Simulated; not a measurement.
# Al started on a Mg site and a Mg vacancy in spinel MgGa2O4, 13 atoms, charge −2

Which settings matter for this cell? A base run comes first, then runs with one to three settings changed.

Method: density functional theory, PAW datasets, plane waves.

2 further runs of the same task are left out: 1 for a known fault of the program, 1 that didn't finish.

## (1) Starting point

13 atoms (1 Al, 4 Ga, 8 O); a = 5.911 Å, b = 5.911 Å, c = 5.911 Å, α = 60.00°, β = 60.00°, γ = 60.00°. All atoms were shaken off their sites by about 0.04 Å along each axis. Defect site 1: (0.125, 0.125, 0.125). Defect site 2: (0.875, 0.875, 0.875). Starting moments add up to 3 μB.

Structure file:

```
Al Ga O
1.0
     0.00000    4.17998    4.17998
     4.17998    0.00000    4.17998
     4.17998    4.17998    0.00000
Al Ga O
1 4 8
Direct
  0.13288 0.12225 0.12960
  0.50628 0.50261 0.49051
  0.51025 0.49179 0.99687
  0.50043 0.99726 0.50419
  0.00011 0.49463 0.51820
  0.26033 0.26038 0.26751
  0.26033 0.26242 0.71058
  0.26281 0.70678 0.27328
  0.71503 0.25601 0.27546
  0.73853 0.73526 0.27565
  0.73466 0.72962 0.74313
  0.72706 0.29676 0.73889
  0.29577 0.72640 0.74498
```

## (2) PBEsol single point

in.yaml

```yaml
crystal:
  lattice:
    - [0.000000, 4.179984, 4.179984]
    - [4.179984, 0.000000, 4.179984]
    - [4.179984, 4.179984, 0.000000]
  atoms:
    - { symbol: Al, position: [0.132880, 0.122250, 0.129602], spin: 0.333 }
    - { symbol: Ga, position: [0.506283, 0.502609, 0.490511] }
    - { symbol: Ga, position: [0.510247, 0.491785, 0.996874] }
    - { symbol: Ga, position: [0.500429, 0.997265, 0.504191] }
    - { symbol: Ga, position: [0.000106, 0.494634, 0.518202] }
    - { symbol: O, position: [0.260328, 0.260382, 0.267508], spin: 0.333 }
    - { symbol: O, position: [0.260328, 0.262423, 0.710580], spin: 0.333 }
    - { symbol: O, position: [0.262808, 0.706781, 0.273283], spin: 0.333 }
    - { symbol: O, position: [0.715026, 0.256014, 0.275456], spin: 0.333 }
    - { symbol: O, position: [0.738527, 0.735258, 0.275653], spin: 0.333 }
    - { symbol: O, position: [0.734660, 0.729621, 0.743129], spin: 0.333 }
    - { symbol: O, position: [0.727062, 0.296757, 0.738892], spin: 0.333 }
    - { symbol: O, position: [0.295772, 0.726402, 0.744982], spin: 0.333 }
kpoints:
  mp_grid: { grid: [2, 2, 2], shift: [0.5, 0.5, 0.5] }
hamiltonian:
  xc: pbesol
total_charge: -2
magnetization:
  spin_polarized: true
scf:
  occupations: { method: fermi_dirac, width: 0.01 }
output:
  forces: true
  eigenvalues: true
  populations: true
  charged_corrections: { epsilon: 9.5 }
```

Command:

```sh
$ dft run in.yaml --threads 8 --pin off --max-ram 13300MiB --runs-dir r --events-out ev --progress --plain
```

What it wrote (excerpt; [...] marks lines left out):

```text
Pseudopotentials: kind: paw
Functional definition: PBEsol
[...]
Crystal: 13 atoms, lattice volume = 146.068 Å³
Basis set: ecut = 420 eV, 2837 PW (Γ), exchange–correlation on 80×80×80 points (8 copies of the dense FFT grid, shifted against one another)
Bands: 67, of which v1, the nominal top of the filled ones, is band 53 counted from 1 (52 counted from 0)
Symmetry: 1 space group operations
Space group: P1 (ITA 1), of the structure as read, at distance tolerance 5.3e-5 Å
Magnetic group: BNS 1.1 (UNI 1), of the structure as read, at distance tolerance 5.3e-5 Å
k-points: 4 of 8 (time reversal used)
[...]
Starting moments: Σ|m| = 2.997 μB on 9 of 13 sites
[...]
SCF iter   1: F=—  HF=-19968.959176 eV  |F-HF|=—  |Δ(HF+E_count)|=         —  Δρ=3.38e-2 (↑3.11e-2 ↓3.38e-2)  dr2=2.48e0  dr2_m=5.05e-1  M=0.500 μB ∫|m|=0.702 μB  β_m=0.30  ethr=2.36e-3  ⟨swp⟩=1.2  Hψ=2641  notcnv=0
[...]
spin=Collinear: Resta preconditioning applied to the charge; magnetization (m = ρ↑ − ρ↓) channel mixes plain (no charge-response kernel on spin).
[...]
spin-set hold released at iteration 7 (site moments contracting): the magnetisation degrees of freedom join the quasi-Newton model from the next iteration; the mixer history was flushed
[...]
Free energy (F): -19969.292996 eV
[...]
E sigma→0 (E₀):  -19969.291272 eV
Entropy (-TS):   -0.003448 eV (-0.265 meV/atom)
Fermi energy:    10.995551 eV
[...]
--- Forces (eV/Å), atoms counted from 1 ---
  atom   1  Al     0.00340818     0.04913519    -0.08311739
  atom   2  Ga     2.01486220     1.72115119     1.46577818
  atom   3  Ga    -0.49427650    -1.44184296     0.63930439
  atom   4  Ga    -1.91502717     1.32095087    -1.73655391
  atom   5  Ga     0.75063673    -2.52076873    -1.20620604
  atom   6  O     -0.81602833    -0.69380079    -0.74615608
  atom   7  O      0.90517961     1.52170323    -0.78576373
  atom   8  O      0.67795980    -1.34050419     0.85555692
[...]
--- Charged-cell corrections in eV (Makov–Payne, q = -2.000 e, ε = 9.500) ---
  F (periodic)     = -19969.292996  (uncorrected; the corrections below are reported, never added to it)
[...]
  F Makov-Payne    = -19967.630426  (F + E_corr1; no measured alignment; for a localised charge, not one spread in a band: unchecked)
--- Band table (eV; the first three rows and the last of 8) ---
[...]
--- Löwdin populations: 13 sites ---
  site symbol       q [e]    m [muB]
     0     Al      2.0375     0.2278
     1     Ga     12.1739     0.0160
     2     Ga     12.1695     0.0161
     3     Ga     12.1842     0.0183
     4     Ga     12.1720     0.0194
     5      O      6.7167     0.0388
     6      O      6.7081     0.0416
     7      O      6.7089     0.0386
     8      O      6.7057     0.0371
     9      O      6.7490     0.0114
    10      O      6.7336     0.0110
    11      O      6.7394     0.0090
    12      O      6.7478     0.0092
  spilling = 0.004320 (of n_electrons = 105.000000)
```

It took 1.5 s on 8 threads of AMD EPYC 9R45, shared host; peak memory 0.69 GiB.

Levels at the Fermi energy are partly filled, so no gap is read here.

Largest Löwdin moments: Al1 +0.23, O7 +0.04, O6 +0.04, O8 +0.04, O9 +0.04.

## (3) Changed settings: xc grid 1, density threshold 1e-05 eV, smearing width 1.0 eV

Changes to in.yaml since step 2:

```diff
@@ -21,2 +21,3 @@
   mp_grid: { grid: [2, 2, 2], shift: [0.5, 0.5, 0.5] }
+basis: { xc_grid: 1 }
 hamiltonian:
@@ -27,3 +28,5 @@
 scf:
-  occupations: { method: fermi_dirac, width: 0.01 }
+  occupations: { method: fermi_dirac, width: 1 }
+  max_iter: 70
+  convergence: { dr2_threshold: 1e-05 }
 output:
@@ -31,3 +34,2 @@
   eigenvalues: true
-  populations: true
-  charged_corrections: { epsilon: 9.5 }
+  stress: true
```

Command:

```sh
$ dft run in.yaml --threads 8 --pin off --max-ram 13300MiB --runs-dir r --events-out ev --progress --plain
```

What it wrote (excerpt; [...] marks lines left out):

```text
band count auto-derived: 91 (N_el = 105.0; filled up to band 53; 67 by the electrons, moments and atoms)
Pseudopotentials: kind: paw
Functional definition: PBEsol
[...]
Crystal: 13 atoms, lattice volume = 146.068 Å³
Basis set: ecut = 420 eV, 2837 PW (Γ)
Bands: 91, of which v1, the nominal top of the filled ones, is band 53 counted from 1 (52 counted from 0)
Symmetry: 1 space group operations
Space group: P1 (ITA 1), of the structure as read, at distance tolerance 5.3e-5 Å
Magnetic group: BNS 1.1 (UNI 1), of the structure as read, at distance tolerance 5.3e-5 Å
k-points: 4 of 8 (time reversal used)
[...]
Starting moments: Σ|m| = 2.997 μB on 9 of 13 sites
[...]
SCF iter   1: F=—  HF=-19970.991588 eV  |F-HF|=—  |Δ(HF+E_count)|=         —  Δρ=3.30e-2 (↑3.30e-2 ↓3.23e-2)  dr2=2.11e0  dr2_m=5.89e-1  M=0.203 μB ∫|m|=0.494 μB  β_m=0.30  ethr=2.00e-3  ⟨swp⟩=1.0  Hψ=3892  notcnv=0
[...]
WARN: the starting moments were not kept: the SCF closed with an absolute magnetisation of 7.0e-6 μB, where they sum to 2.997 μB in size (9 sites). That is at most 0.1 of that sum. Measured as dr2_m measures the in/out step, that magnetisation stands 5.4e-12 eV from none, at or under the [...]
SCF converged after 16 iterations
Magnetization: -0.0000 μB (52.5000 up, 52.5000 down)
Absolute magnetization: 0.0000 μB (∫|ρ↑−ρ↓|, with the PAW one-centre terms)
Spin contamination: 0.0000 ħ² per cell (⟨S²⟩ above its minimum at these occupations)
[...]
Free energy (F): -19971.501868 eV
[...]
E sigma→0 (E₀):  -19968.763892 eV
Entropy (-TS):   -5.475951 eV (-421.227 meV/atom)
Fermi energy:    10.163845 eV
[...]
--- Forces (eV/Å), atoms counted from 1 ---
  atom   1  Al     0.01197059     0.02977118    -0.11912289
  atom   2  Ga     1.72045879     1.49531585     1.26625059
  atom   3  Ga    -0.30376259    -1.16023606     0.47932615
  atom   4  Ga    -1.69989899     1.14842633    -1.46459148
  atom   5  Ga     0.59690796    -2.28497188    -1.00539607
  atom   6  O     -0.95134454    -0.89533526    -0.92099342
  atom   7  O      1.08713153     1.69954426    -0.92777536
  atom   8  O      0.80740267    -1.41815384     1.05019754
[...]
--- Stress (GPa, compression-positive) ---
        0.649085      -1.077198      -0.216043
       -1.077198       1.021234       0.002260
       -0.216042       0.002263       0.129030
  P = ⅓ Tr σ = 0.5998 GPa (5.998 kbar)
--- Band table (eV; the first three rows and the last of 8) ---
[...]
```

It took 1.8 s on 8 threads of AMD EPYC 9R45, shared host; peak memory 0.82 GiB.


Compared with the base run, energy +40.6 meV/atom; forces by 0.158 eV/Å rms. These settings are too loose to trust, converged or not.

(Part 1 of 2 ends here.)
